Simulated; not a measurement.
# CHGeP+ (doublet): wave-function methods side by side, cc-pVDZ

The task here is to estimate one member of a computed series from the others.

Program: an electronic-structure code, Gaussian basis. Level of theory: cc-pVDZ, core rule «outside noble gas», up to 20 orbitals frozen. These are calculated values, not measurements.

The runs, in order: UHF; CCSD(T) on ROHF; CCSD(T) on UHF; BCCD(T) on ROHF; CISD; CCSDT(Q) on ROHF; CCSDT(Q) on UHF; CASSCF and MRCISD+Q, 9 electrons in 9 orbitals; CASSCF and NEVPT2, 9 electrons in 9 orbitals.

21 further runs of the same task are left out: 9 that didn't finish, 12 set aside as unsound or not needed.

## The geometry

The geometry is a PBE0/def2-TZVP stationary point (not a proven minimum) of the parent state, kept for this charge and spin. No spin-orbit coupling is included. The filled d shell of Ge may be among the frozen orbitals whatever the setting's name suggests; the logs give the count.

4 atoms, charge 1, spin multiplicity 2.

Atoms are counted from 1 here; the program's logs count them from 0.

Bond lengths: C1–Ge2 1.748 Å, C1–H4 1.078 Å, Ge2–P3 2.082 Å. Angles: Ge2–C1–H4 152.2°, C1–Ge2–P3 162.6°.

The first run:

File in.yaml:

```yaml
crystal:
  periodic: [false, false, false]
  atoms:
    - {symbol: C, position_ang: [0.000000, -0.284291, 2.059111]}
    - {symbol: Ge, position_ang: [0.000000, 0.088210, 0.351243]}
    - {symbol: P, position_ang: [0.000000, -0.096781, -1.723012]}
    - {symbol: H, position_ang: [0.000000, 0.004635, 3.097890]}
basis:
  gaussian: {orbitals: cc-pVDZ}
total_charge: 1
magnetization: {spin_polarized: true, initial_magnetization: 1}
hamiltonian: {xc: hf}
output: {orbitals: {seedname: orbitals}}
```

The run is started by

```console
dft run in.yaml --threads 1 --pin off --events-out ev --progress --plain --max-ram 2393MiB
```

Steps of the session up to this table: UHF; CCSD(T) on ROHF; CCSD(T) on UHF; BCCD(T) on ROHF; CISD; CCSDT(Q) on ROHF; CCSDT(Q) on UHF; CASSCF and MRCISD+Q, 9 electrons in 9 orbitals; CASSCF and NEVPT2, 9 electrons in 9 orbitals.

One of the session's tables, all rows but one given; the rest of the session is left out.

| method | from RCCSDT(Q) (kJ/mol) |
| --- | --- |
| ROHF | +985.8 |
| RMP2 | +254.5 |
| UMP2 | +241.6 |
| RCCSD | +106.3 |
| UCCSD | +84.3 |
| RCCSD(T) | +29.9 |
| UCCSD(T) | +41.0 |
| BCCD(T) | +39.0 |
| RCCSDT | ? |
| UCCSDT | +19.7 |
| RCCSDT(Q) | 0 |
| UCCSDT(Q) | +3.6 |
| CASSCF frontier | +630.1 |
| NEVPT2 frontier | +134.1 |
| MRCISD frontier | +75.5 |
| MRCISD+Q frontier | +14.8 |

**Question.** Estimate the row for RCCSDT.

**Answer.** from RCCSDT(Q) (kJ/mol): +23.6. In the column «from RCCSDT(Q) (kJ/mol)» it lies between UCCSDT (+19.7) and RCCSD(T) (+29.9).

Among the levels timed on like hardware and quicker than the yardstick, those that no quicker one beats, quickest first: NEVPT2 frontier (27 s, +134.1 kJ/mol); MRCISD+Q frontier (29 s, +14.8 kJ/mol).

Not comparable, so not listed: CISD (they don't share determinant, frozen orbitals or solution with the rows shown, or repeat one).

Caveats from the session: The determinant is far from a pure spin state, so its energy mixes those of several spin states (harmless only where they are near-degenerate, as at dissociation). Left out of the table: UHF (another determinant or state than the rows shown). The program flags RCCSD(T), UCCSD(T), BCCD(T) as in doubt, so those rows may rest on another solution; read them beside their warnings. Warnings: spin contamination; coupled cluster took another determinant than the lowest; large T1 diagnostic. Restricted and unrestricted rows rest on different reference determinants; where their highest levels disagree by more than a few hundredths of an eV, they describe different states and don't form one ladder. Warnings in the runs' records: large difference, other amplitudes.

Run times: 9 timed runs behind this (inputs of 4 atoms) took 16 s to 4.1 min of wall time each (median 67 s), on one thread of Arm Neoverse V2. For example: BCCD(T)/cc-pVDZ, 67 s; CCSD(T)/cc-pVDZ (2 runs), 69 to 91 s each; CCSDT(Q)/cc-pVDZ (2 runs), 3.3 to 4.1 min each. This isn't a like-for-like benchmark. The hosts were shared, and the program was a development build.
